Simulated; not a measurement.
# InSbC3: one candidate of a structure search

Where does this trial cell of InSbC3 go when cell and atoms are let free?

Method: DFT PBE, scalar-relativistic, plane waves, PAW.

## Step 1: Starting point

The structure is cubic, space group Pm-3m (No. 221). The conventional cell has a = 4.630 Å, b = 4.630 Å, c = 4.630 Å, α = 90.00°, β = 90.00°, γ = 90.00°. Around In (site symmetry m-3m) lie 6 C at 2.31 Å. Around Sb (site symmetry m-3m) lie 12 C at 3.27 Å. Around C (site symmetry 4/mmm) lie 2 In at 2.31 Å and 4 Sb at 3.27 Å.

As a file:

```cif
data_structure
_symmetry_space_group_name_H-M 'P 1'
_symmetry_Int_Tables_number 1
_cell_length_a 4.6295
_cell_length_b 4.6295
_cell_length_c 4.6295
_cell_angle_alpha 90.000
_cell_angle_beta 90.000
_cell_angle_gamma 90.000
_cell_volume 99.22
loop_
_atom_site_label
_atom_site_type_symbol
_atom_site_fract_x
_atom_site_fract_y
_atom_site_fract_z
_atom_site_occupancy
In1 In 0.50000 0.50000 0.50000 1
Sb1 Sb 0.00000 0.00000 0.00000 1
C1 C 0.50000 0.00000 0.50000 1
C2 C 0.00000 0.50000 0.50000 1
C3 C 0.50000 0.50000 0.00000 1
```

A structure generator made this guess: species swapped into a database cell of Sr3PbO (Pm-3m, No. 221), with C on the Sr sites, Sb on the Pb sites and In on the O sites. The dimensions are guesses.

## Step 2: The guess as it stands, on a coarse mesh

Contents of input.yaml:

```yaml
crystal:
  lattice:
    - [4.62953555, 0.0, 0.0]
    - [0.0, 4.62953555, 0.0]
    - [0.0, 0.0, 4.62953555]
  atoms:
    - { symbol: In, position: [0.5, 0.5, 0.5] }
    - { symbol: Sb, position: [0.0, 0.0, 0.0] }
    - { symbol: C, position: [0.5, 0.0, 0.5] }
    - { symbol: C, position: [0.0, 0.5, 0.5] }
    - { symbol: C, position: [0.5, 0.5, 0.0] }
basis:
  ecutwfc: 420
kpoints:
  mp_grid: { grid: [4, 4, 4] }
hamiltonian:
  xc: pbe
scf:
  occupations: { method: gaussian, width: 0.1 }
  lower_state_search: "off"
output:
  forces: true
  stress: true
  eigenvalues: true
```

Run with:

```
dft run input.yaml --threads 1 --pin off --max-ram 2560MiB --backend cpu --events-out ev --progress --plain --runs-dir out
```

What it wrote, shortened:

```text
Warning: RAYON_NUM_THREADS=1 ignored (pool sized by the plan → 1); use --threads N
[...]
Pseudopotentials: kind: paw
Pseudopotential: In, paw, valence charge 13, recommended cutoff 420 eV (normal), In.paw
Pseudopotential: Sb, paw, valence charge 15, recommended cutoff 420 eV (normal), Sb.paw
Pseudopotential: C, paw, valence charge 4, recommended cutoff 420 eV (normal), C.paw
Functional definition: PBE
[...]
Crystal: 5 atoms, lattice volume = 99.223 Å³
Basis set: ecut = 420 eV, 1935 PW (Γ), exchange–correlation on 64×64×64 points (8 copies of the dense FFT grid, shifted against one another)
Bands: 25, of which v1, the nominal top of the filled ones, is band 20 counted from 1 (19 counted from 0)
Symmetry: 48 space group operations
Space group: Pm-3m (ITA 221), of the structure as read, at distance tolerance 4.6e-5 Å
k-points: 10 of 64
[...]
SCF iter   1: F=—  HF=-12819.600876 eV  |F-HF|=—  |Δ(HF+E_count)|=         —  Δρ=4.89e-3  dr2=1.41e-2  ethr=1.77e-3  ⟨swp⟩=7.0  Hψ=1167  notcnv=0
[...]
SCF iter   7: F=-12819.596961 eV  HF=-12819.596961 eV  |F-HF|=3.40e-9  |Δ(HF+E_count)|=   1.60e-7  Δρ=6.24e-6  dr2=2.48e-8  ethr=2.50e-10  ⟨swp⟩=5.5  Hψ=927  notcnv=0
[...]
SCF converged after 7 iterations
Free energy (F): -12819.596961 eV
[...]
E sigma→0 (E₀):  -12819.579649 eV
Entropy (-TS):   -0.034625 eV (-6.925 meV/atom)
Fermi energy:    6.279506 eV
[...]
--- Forces (eV/Å), atoms counted from 1 ---
  atom   1  In     0.00000000     0.00000000     0.00000000
  atom   2  Sb    -0.00000000    -0.00000000    -0.00000000
  atom   3  C      0.00000000    -0.00000000     0.00000000
  atom   4  C      0.00000000     0.00000000    -0.00000000
  atom   5  C     -0.00000000    -0.00000000     0.00000000
[...]
--- Stress (GPa, compression-positive) ---
      -10.170457      -0.000000       0.000000
        0.000000     -10.170457      -0.000000
        0.000000      -0.000000     -10.170457
  P = ⅓ Tr σ = -10.1705 GPa (-101.705 kbar)
--- Band table (eV; the first three rows and the last of 10) ---
  k-point 0: bands = ["-23.1953", "-23.1953", "-23.1931", "-23.1931", "-23.1931", "-7.7293", "-7.7293", "-7.2338", "-7.2338", "-7.2338", "-5.4881", "-1.3316", "-1.1848", "-1.1848", "2.6892", "2.6892", "2.6892", "5.9493", "5.9493", "5.9493", "6.5578", "6.5578", "6.5578", "8.8380", "9.2772"]
[...]
```

Wall time 2.1 s (1 thread of Intel Xeon Platinum 8259CL at 2.50GHz (Skylake/Cascade Lake), shared host); peak memory 0.36 GiB.

The probe gives pressure -10.2 GPa, largest force 0.00 eV/Å, gap on this mesh none (metal). A cheap, loose relaxation comes first.

## Step 3: Rough relaxation on the coarse mesh

Changes to input.yaml since step 2:

```diff
@@ -24 +24,6 @@
   eigenvalues: true
+relax:
+  adjacent_minimum: "off"
+  f_tol: 0.04
+  max_steps: 70
+  cell: { stress_tol: 0.4 }
```

Run with:

```
dft run input.yaml --threads 1 --pin off --max-ram 2560MiB --backend cpu --events-out ev --progress --plain --runs-dir out
```

What it wrote:

```text
Warning: RAYON_NUM_THREADS=1 ignored (pool sized by the plan → 1); use --threads N
Engine: dft, x86_64-unknown-linux-gnu
[... 5 set-up lines as earlier in the session ...]
  parameter kappa = 0.804
  parameter beta = 0.06672455060314922
  exchange = pbe_x(kappa = kappa, mu = beta*pi^2/3)
  correlation = pbe_c(beta = beta)
Crystal: 5 atoms, lattice volume = 99.223 Å³
Basis set: ecut = 420 eV, 1935 PW (Γ), exchange–correlation on 64×64×64 points (8 copies of the dense FFT grid, shifted against one another)
Bands: 25, of which v1, the nominal top of the filled ones, is band 20 counted from 1 (19 counted from 0)
[... 2 set-up lines as earlier in the session ...]
k-points: 10 of 64
Non-local potential: In, projectors of the file, l = 0: 2, l = 1: 2, l = 2: 2, l = 3: 2
Non-local potential: Sb, projectors of the file, l = 0: 2, l = 1: 2, l = 2: 2, l = 3: 2
Non-local potential: C, projectors of the file, l = 0: 2, l = 1: 2, l = 2: 1
PAW form: soft (Blöchl's): semilocal exchange-correlation on the pseudo side does not see the compensation charge
PAW one-centre angular grid: In, 590 points (default); XC on 64 Gauss nodes
PAW one-centre angular grid: Sb, 590 points (default); XC on 64 Gauss nodes
PAW one-centre angular grid: C, 110 points (default); XC on 64 Gauss nodes
Initial density: superposition of atomic densities (neutral atoms: chi_scale 0, normalization atom), corrected by the library's trained network
Initial wavefunctions: pseudopotential atomic-orbital guess
Functional: x = pbe(κ = 0.804, μ = 0.2195149727645171), c = pbe(β = 0.06672455060314922)
SCF iter   1: F=—  HF=-12819.600875 eV  |F-HF|=—  |Δ(HF+E_count)|=         —  Δρ=4.89e-3  dr2=1.41e-2  ethr=1.77e-3  ⟨swp⟩=7.0  Hψ=1167  notcnv=0
preconditioner: auto → Kerker (q_TF=auto, 2.345 Å⁻¹)  [metal: Δε(μ)=0.012 eV  Ē_g=8.844 eV  σ=0.100 eV  W_gap=0.07  n_scr=18 (ndim 8)  ℏωp=20.4 eV  f_vac=0.000  D(μ)=6.98/eV (n_scr^D=80)]
SCF iter   2: F=—  HF=-12819.597463 eV  |F-HF|=—  |Δ(HF+E_count)|=   3.41e-3  Δρ=2.45e-3  dr2=4.32e-3  ethr=3.53e-5  ⟨swp⟩=2.0  Hψ=444  notcnv=0
SCF iter   3: F=—  HF=-12819.596951 eV  |F-HF|=—  |Δ(HF+E_count)|=   5.12e-4  Δρ=5.14e-4  dr2=3.31e-4  ethr=1.08e-5  ⟨swp⟩=2.0  Hψ=391  notcnv=0
SCF iter   4: F=—  HF=-12819.596890 eV  |F-HF|=—  |Δ(HF+E_count)|=   6.16e-5  Δρ=2.61e-4  dr2=7.10e-5  ethr=8.27e-7  ⟨swp⟩=2.8  Hψ=472  notcnv=0
SCF iter   5: F=—  HF=-12819.596963 eV  |F-HF|=—  |Δ(HF+E_count)|=   7.30e-5  Δρ=9.08e-5  dr2=4.81e-6  ethr=1.77e-7  ⟨swp⟩=2.3  Hψ=438  notcnv=0
SCF iter   6: F=—  HF=-12819.596961 eV  |F-HF|=—  |Δ(HF+E_count)|=   1.54e-6  Δρ=2.05e-5  dr2=3.73e-7  ethr=1.20e-8  ⟨swp⟩=2.0  Hψ=387  notcnv=0
SCF iter   7: F=-12819.596961 eV  HF=-12819.596961 eV  |F-HF|=3.75e-9  |Δ(HF+E_count)|=   1.60e-7  Δρ=6.26e-6  dr2=2.49e-8  ethr=2.50e-10  ⟨swp⟩=5.4  Hψ=920  notcnv=0
SCF 1 converged in 7 iterations: F = -12819.596961 eV  dr2 = 2.49e-8
relax step   1: F+E_penalty+E_count = -12819.59696114 eV  Δ(F+E_penalty+E_count) = +0.000e0 eV  max|allowed force component| = 1.658e-28 eV/Å  Δτ_max = 0.0000 Å  P = -10.170 GPa  Ω = 99.223 Å³  (7 SCF iters, dr2 threshold 1.00e-7 eV, accepted)
Crystal: 5 atoms, lattice volume = 85.408 Å³
Basis set: ecut = 420 eV, 1743 PW (Γ), exchange–correlation on 64×64×64 points (8 copies of the dense FFT grid, shifted against one another)
Initial density: handed on by an earlier stage of this run
Initial wavefunctions: those handed on with the density
iter 1 solved again at ethr=8.22e-4 eV; its pass at ethr=3.10e-3 eV (dr2=3.29e-1 eV) is discarded
SCF iter   1: F=—  HF=-12820.282767 eV  |F-HF|=—  |Δ(HF+E_count)|=         —  Δρ=1.45e-2  dr2=3.35e-1  ethr=8.22e-4  ⟨swp⟩=1.0  Hψ=1418  notcnv=0
preconditioner: auto → Kerker (q_TF=auto, 2.404 Å⁻¹)  [metal: Δε(μ)=0.068 eV  Ē_g=9.293 eV  σ=0.100 eV  W_gap=0.34  n_scr=18 (ndim 8)  ℏωp=22.0 eV  f_vac=0.000  D(μ)=6.00/eV (n_scr^D=80)]
SCF iter   2: F=—  HF=-12820.230301 eV  |F-HF|=—  |Δ(HF+E_count)|=   5.25e-2  Δρ=6.98e-3  dr2=9.26e-2  ethr=8.22e-4  ⟨swp⟩=2.0  Hψ=325  notcnv=0
SCF iter   3: F=—  HF=-12820.211667 eV  |F-HF|=—  |Δ(HF+E_count)|=   1.86e-2  Δρ=1.03e-3  dr2=1.63e-3  ethr=2.32e-4  ⟨swp⟩=2.0  Hψ=343  notcnv=0  defer=2
SCF iter   4: F=—  HF=-12820.211388 eV  |F-HF|=—  |Δ(HF+E_count)|=   2.79e-4  Δρ=1.52e-4  dr2=5.18e-5  ethr=4.07e-6  ⟨swp⟩=2.0  Hψ=360  notcnv=0  defer=2
SCF iter   5: F=—  HF=-12820.211367 eV  |F-HF|=—  |Δ(HF+E_count)|=   2.10e-5  Δρ=4.95e-5  dr2=1.63e-6  ethr=1.30e-7  ⟨swp⟩=2.4  Hψ=364  notcnv=0  defer=2
SCF iter   6: F=-12820.211367 eV  HF=-12820.211367 eV  |F-HF|=4.89e-8  |Δ(HF+E_count)|=   1.58e-7  Δρ=1.27e-5  dr2=2.06e-7  ethr=1.25e-9  ⟨swp⟩=7.6  Hψ=1194  notcnv=0
SCF 2 converged in 6 iterations: F = -12820.211367 eV  dr2 = 2.06e-7
relax step   2: F+E_penalty+E_count = -12820.21136691 eV  Δ(F+E_penalty+E_count) = -6.144e-1 eV  max|allowed force component| = 1.291e-29 eV/Å  Δτ_max = 0.0000 Å  P = -2.632 GPa  Ω = 85.408 Å³  energy of the carried Pulay correction = +1.548e-2 eV  (6 SCF iters, dr2 threshold 5.00e-7 eV, accepted)
Crystal: 5 atoms, lattice volume = 81.454 Å³
Basis set: ecut = 420 eV, 1575 PW (Γ), exchange–correlation on 64×64×64 points (8 copies of the dense FFT grid, shifted against one another)
iter 1 solved again at ethr=9.80e-5 eV; its pass at ethr=3.10e-3 eV (dr2=3.92e-2 eV) is discarded
SCF iter   1: F=—  HF=-12820.245959 eV  |F-HF|=—  |Δ(HF+E_count)|=         —  Δρ=5.38e-3  dr2=3.91e-2  ethr=9.80e-5  ⟨swp⟩=1.0  Hψ=1370  notcnv=0
preconditioner: auto → Kerker (q_TF=auto, 2.423 Å⁻¹)  [metal: Δε(μ)=0.087 eV  Ē_g=9.487 eV  σ=0.100 eV  W_gap=0.43  n_scr=18 (ndim 8)  ℏωp=22.5 eV  f_vac=0.000  D(μ)=5.04/eV (n_scr^D=56)]
SCF iter   2: F=—  HF=-12820.239454 eV  |F-HF|=—  |Δ(HF+E_count)|=   6.51e-3  Δρ=2.60e-3  dr2=1.07e-2  ethr=9.77e-5  ⟨swp⟩=1.9  Hψ=259  notcnv=0
SCF iter   3: F=—  HF=-12820.237190 eV  |F-HF|=—  |Δ(HF+E_count)|=   2.26e-3  Δρ=3.90e-4  dr2=1.72e-4  ethr=2.68e-5  ⟨swp⟩=2.0  Hψ=311  notcnv=0
SCF iter   4: F=—  HF=-12820.237153 eV  |F-HF|=—  |Δ(HF+E_count)|=   3.62e-5  Δρ=7.16e-5  dr2=1.04e-5  ethr=4.30e-7  ⟨swp⟩=2.0  Hψ=335  notcnv=0
SCF iter   5: F=—  HF=-12820.237151 eV  |F-HF|=—  |Δ(HF+E_count)|=   1.92e-6  Δρ=2.47e-5  dr2=7.52e-7  ethr=2.60e-8  ⟨swp⟩=2.6  Hψ=372  notcnv=0
SCF iter   6: F=-12820.237151 eV  HF=-12820.237151 eV  |F-HF|=2.64e-8  |Δ(HF+E_count)|=   9.22e-8  Δρ=7.67e-6  dr2=5.65e-8  ethr=1.25e-9  ⟨swp⟩=6.1  Hψ=1112  notcnv=0
SCF 3 converged in 6 iterations: F = -12820.237151 eV  dr2 = 5.65e-8
relax step   3: F+E_penalty+E_count = -12820.23715125 eV  Δ(F+E_penalty+E_count) = -2.578e-2 eV  max|allowed force component| = 1.365e-29 eV/Å  Δτ_max = 0.0000 Å  P = +1.121 GPa  Ω = 81.454 Å³  energy of the carried Pulay correction = +2.035e-2 eV  (6 SCF iters, dr2 threshold 5.00e-7 eV, accepted)
Crystal: 5 atoms, lattice volume = 82.550 Å³
iter 1 solved again at ethr=7.50e-6 eV; its pass at ethr=3.10e-3 eV (dr2=3.00e-3 eV) is discarded
SCF iter   1: F=—  HF=-12820.240228 eV  |F-HF|=—  |Δ(HF+E_count)|=         —  Δρ=1.58e-3  dr2=3.56e-3  ethr=7.50e-6  ⟨swp⟩=2.0  Hψ=1357  notcnv=0
preconditioner: auto → Resta (q_TF=auto, 2.418 Å⁻¹)  ε∞=6.6  [insulator: Δε(μ)=0.117 eV  Ē_g=9.469 eV  σ=0.100 eV  W_gap=0.55  n_scr=18 (ndim 8)  ℏωp=22.4 eV  f_vac=0.000  D(μ)=4.89/eV (n_scr^D=56)  ε∞_Penn≈6.6]
SCF iter   2: F=—  HF=-12820.239598 eV  |F-HF|=—  |Δ(HF+E_count)|=   6.30e-4  Δρ=6.76e-4  dr2=7.53e-4  ethr=7.50e-6  ⟨swp⟩=2.0  Hψ=268  notcnv=0
SCF iter   3: F=—  HF=-12820.239442 eV  |F-HF|=—  |Δ(HF+E_count)|=   1.56e-4  Δρ=9.14e-5  dr2=7.34e-6  ethr=1.88e-6  ⟨swp⟩=2.0  Hψ=309  notcnv=0
SCF iter   4: F=—  HF=-12820.239442 eV  |F-HF|=—  |Δ(HF+E_count)|=   1.39e-7  Δρ=9.36e-6  dr2=8.60e-8  ethr=1.84e-8  ⟨swp⟩=2.0  Hψ=340  notcnv=0
iter 5 did not close the SCF: its close was put off for the readings that it lacked (scf_convergence_deferred on its scf_iter line)
SCF iter   5: F=-12820.239442 eV  HF=-12820.239442 eV  |F-HF|=2.47e-9  |Δ(HF+E_count)|=   2.46e-8  Δρ=2.63e-6  dr2=4.72e-9  ethr=2.15e-10  ⟨swp⟩=2.4  Hψ=425  notcnv=0
SCF iter   6: F=-12820.239442 eV  HF=-12820.239442 eV  |F-HF|=1.75e-10  |Δ(HF+E_count)|=   3.29e-9  Δρ=5.19e-7  dr2=2.09e-10  ethr=1.18e-11  ⟨swp⟩=1.4  Hψ=638  notcnv=0
SCF 4 converged in 6 iterations: F = -12820.239442 eV  dr2 = 2.09e-10
relax step   4: F+E_penalty+E_count = -12820.23944183 eV  Δ(F+E_penalty+E_count) = -2.291e-3 eV  max|allowed force component| = 3.965e-29 eV/Å  Δτ_max = 0.0000 Å  P = -0.033 GPa  Ω = 82.550 Å³  energy of the carried Pulay correction = +1.898e-2 eV  (6 SCF iters, dr2 threshold 5.00e-7 eV, accepted)
Basis set: ecut = 420 eV, 1575 PW (Γ), exchange–correlation on 60×60×60 points (8 copies of the dense FFT grid, shifted against one another)
Initial wavefunctions: pseudopotential atomic-orbital guess (no wavefunctions were taken with the density)
iter 1 solved again at ethr=1.06e-7 eV; its pass at ethr=3.10e-3 eV (dr2=4.24e-5 eV) is discarded
SCF iter   1: F=—  HF=-12820.228602 eV  |F-HF|=—  |Δ(HF+E_count)|=         —  Δρ=3.81e-4  dr2=2.00e-5  ethr=1.06e-7  ⟨swp⟩=2.9  Hψ=1769  notcnv=0
preconditioner: auto → Resta (q_TF=auto, 2.418 Å⁻¹)  ε∞=6.6  [insulator: Δε(μ)=0.112 eV  Ē_g=9.462 eV  σ=0.100 eV  W_gap=0.54  n_scr=18 (ndim 8)  ℏωp=22.4 eV  f_vac=0.000  D(μ)=4.96/eV (n_scr^D=56)  ε∞_Penn≈6.6]
SCF iter   2: F=—  HF=-12820.228741 eV  |F-HF|=—  |Δ(HF+E_count)|=   1.39e-4  Δρ=1.96e-4  dr2=4.69e-6  ethr=5.01e-8  ⟨swp⟩=2.6  Hψ=401  notcnv=0
SCF iter   3: F=—  HF=-12820.228747 eV  |F-HF|=—  |Δ(HF+E_count)|=   5.89e-6  Δρ=2.98e-5  dr2=1.47e-7  ethr=1.17e-8  ⟨swp⟩=2.0  Hψ=354  notcnv=0
SCF iter   4: F=—  HF=-12820.228752 eV  |F-HF|=—  |Δ(HF+E_count)|=   5.42e-6  Δρ=2.17e-6  dr2=2.25e-9  ethr=3.68e-10  ⟨swp⟩=2.0  Hψ=354  notcnv=0
iter 5 did not close the SCF: its close was put off for the readings that it lacked (scf_convergence_deferred on its scf_iter line)
SCF iter   5: F=-12820.228752 eV  HF=-12820.228752 eV  |F-HF|=5.46e-12  |Δ(HF+E_count)|=  3.04e-10  Δρ=3.70e-7  dr2=6.10e-11  ethr=5.63e-12  ⟨swp⟩=2.0  Hψ=393  notcnv=0
SCF iter   6: F=-12820.228752 eV  HF=-12820.228752 eV  |F-HF|=3.64e-12  |Δ(HF+E_count)|=  1.27e-11  Δρ=6.11e-8  dr2=3.08e-12  ethr=1.00e-12  ⟨swp⟩=2.0  Hψ=702  notcnv=0
SCF 5 converged in 6 iterations: F = -12820.228752 eV  dr2 = 3.08e-12
relax step   5: F+E_penalty+E_count = -12820.22875200 eV  Δ(F+E_penalty+E_count) = +1.069e-2 eV  max|allowed force component| = 5.364e-29 eV/Å  Δτ_max = 0.0000 Å  P = -0.195 GPa  Ω = 82.550 Å³  stress off target by 1.95e-1 GPa  SCF on the basis re-selected at this cell (its energy is not comparable with the rows above)  (6 SCF iters)
basis re-selected at this cell: Δ(F+E_penalty+E_count) = +1.069e-2 eV, ΔP = -0.162 GPa vs the last step (what re-selecting the basis moved, of the pressure what is left beyond the Pulay correction that the steps carried, after the strain that the cell walked since its last selection, with what the two solves' SCF thresholds leave and, on support functions, any second-order correction that the steps lacked; it is no measure of the basis error at this ecutwfc). The dense FFT grid was sized anew with the basis: this SCF ran on 30×30×30 points, the steps before it on 32×32×32, so part of this shift can come from that change (see relax.cell in the input reference). This SCF's stress stands 1.95e-1 GPa from its target on what of the cell is left free (relax.cell.stress_tol is 4.00e-1 GPa) and its largest allowed force component is 5.36e-29 eV/Å (relax.f_tol is 4.00e-2 eV/Å): within both
SCF converged after 6 iterations
Free energy (F): -12820.228752 eV
Harris-Foulkes:  -12820.228752 eV  (|F-HF|=3.64e-12)
Internal energy: -12820.203924 eV  (E = F + TS)
E sigma→0 (E₀):  -12820.216338 eV
Entropy (-TS):   -0.024828 eV (-4.966 meV/atom)
Fermi energy:    8.524034 eV
--- Per-component energies (eV) ---
  E_band       = -194.641109
  E_kinetic    = 684.883487
  E_local      = -2935.148198  (includes V_loc(G=0)·N_el)
  E_nonlocal   = 814.321868
  E_hartree    = 1207.076885
  E_xc         = -488.109742
  E_vxc        = -361.206884  (∫ρ·V_xc dr)
  E_paw        = -9023.658334  (= ΣΔE_a)
  E_vpaw       = -811.645140  (= ΣTr[D̂ρ^β])
  E_aug_tail   = 0.000030  (compensation charges beyond the density's cutoff)
  E_ewald      = -3079.569920
  E_smearing   = -0.024828  (= −TS)
  E_closure    = 0.000000  (closes the sum)
  Σ components = -12820.228752   (vs F -12820.228752, Δ=0.00e0)
--- Forces (eV/Å), atoms counted from 1 ---
  atom   1  In    -0.00000000    -0.00000000    -0.00000000
  atom   2  Sb    -0.00000000    -0.00000000     0.00000000
  atom   3  C     -0.00000000    -0.00000000    -0.00000000
  atom   4  C     -0.00000000    -0.00000000    -0.00000000
  atom   5  C      0.00000000    -0.00000000    -0.00000000
  max |Σ_I F_I| component: 6.84e-29 eV/Å
--- Stress (GPa, compression-positive) ---
       -0.194844      -0.000000      -0.000000
       -0.000000      -0.194844      -0.000000
       -0.000000      -0.000000      -0.194844
  P = ⅓ Tr σ = -0.1948 GPa (-1.948 kbar)
--- Band table (eV; the first three rows and the last of 10) ---
  k-point 0: bands = ["-20.8966", "-20.8966", "-20.8935", "-20.8935", "-20.8935", "-6.0234", "-6.0234", "-5.2069", "-5.2069", "-5.2069", "-4.4564", "1.2034", "1.4278", "1.4278", "4.1339", "4.1339", "4.1339", "8.1460", "8.1460", "8.1460", "8.6962", "8.6962", "8.6962", "12.4008", "12.4008"]
  k-point 1: bands = ["-20.8966", "-20.8950", "-20.8940", "-20.8940", "-20.8935", "-6.0205", "-5.9368", "-5.2261", "-5.2261", "-5.2064", "-4.0331", "-0.4850", "1.2258", "1.4723", "4.5118", "4.5118", "6.0422", "7.6267", "7.6757", "7.6757", "8.2748", "8.7259", "8.7259", "11.1556", "11.8188"]
  k-point 2: bands = ["-20.8965", "-20.8945", "-20.8945", "-20.8935", "-20.8935", "-6.0175", "-5.8553", "-5.2450", "-5.2450", "-5.2058", "-2.9427", "-2.3858", "1.1797", "1.5189", "5.0974", "5.0974", "6.7528", "6.8700", "6.8700", "7.9131", "8.8086", "8.9458", "8.9458", "9.1934", "11.3258"]
  k-point 9: bands = ["-20.8955", "-20.8955", "-20.8955", "-20.8917", "-20.8917", "-5.6818", "-5.6818", "-5.2891", "-5.2891", "-5.2891", "-1.0917", "-1.0917", "-1.0917", "0.2893", "1.0105", "4.4730", "4.4730", "4.4730", "10.1666", "10.1666", "10.1666", "10.3761", "10.3761", "12.7375", "12.7375"]
--- Relaxed structure (4 steps of the walk, 4 accepted, 1 SCFs on fresh bases) ---
  F+E_penalty+E_count = -12820.22875200 eV   max|allowed force component| = 5.364e-29 eV/Å   (the final SCF, on the basis selected at the relaxed cell)
  cell:  # Å, volume = 82.5496 Å³
    - [4.354165984759975, -1.604941620322696e-35, -1.861732279574328e-33]
    - [-1.6049416203226855e-35, 4.354165984759976, -3.8518598887744713e-34]
    - [-8.34569642567802e-34, -1.2839532962581572e-34, 4.354165984759975]
  atoms:
    - { symbol: In, position: [0.49999999999999994, 0.5, 0.49999999999999994] }
    - { symbol: Sb, position: [-7.543635701902048e-34, 3.2171387552245285e-34, -1.8859089254764313e-34] }
    - { symbol: C, position: [0.49999999999999994, -7.876443159342807e-34, 0.49999999999999994] }
    - { symbol: C, position: [6.3233416913032674e-34, 0.5, 0.49999999999999994] }
    - { symbol: C, position: [0.49999999999999994, 0.5, -2.2187163829171794e-35] }
```

Run time: 15 s. Hardware: 1 thread of Intel Xeon Platinum 8259CL at 2.50GHz (Skylake/Cascade Lake), shared host; peak memory 0.37 GiB.

Relaxation path:

```
step  energy from step 1 (eV/cell)  largest force component (eV/Å)  pressure (GPa)  volume (Å³)
   1                        0.0000                          0.0000          -10.17        99.22
   2                       -0.6144                          0.0000           -2.63        85.41
   3                       -0.6402                          0.0000            1.12        81.45
   4                       -0.6425                          0.0000           -0.03        82.55
   5                       -0.6318                          0.0000           -0.19        82.55
```

Step 1 is the start. Step 5 repeats the geometry before it on a plane-wave basis chosen anew for that cell, so its energy need not be comparable with the rows above.

|  | before | after | change |
| --- | --- | --- | --- |
| a (Å) | 4.630 | 4.354 | -5.9 % |
| b (Å) | 4.630 | 4.354 | -5.9 % |
| c (Å) | 4.630 | 4.354 | -5.9 % |
| volume (Å³/atom) | 19.84 | 16.51 | -16.8 % |
| shortest distance (Å) | 2.315 | 2.177 | -5.9 % |
| space group (0.01 Å) | Pm-3m | Pm-3m | same |

Forces and stress were held to the start's 48 operations: a distortion of lower symmetry was not tested.

[end of part 1 of 2]
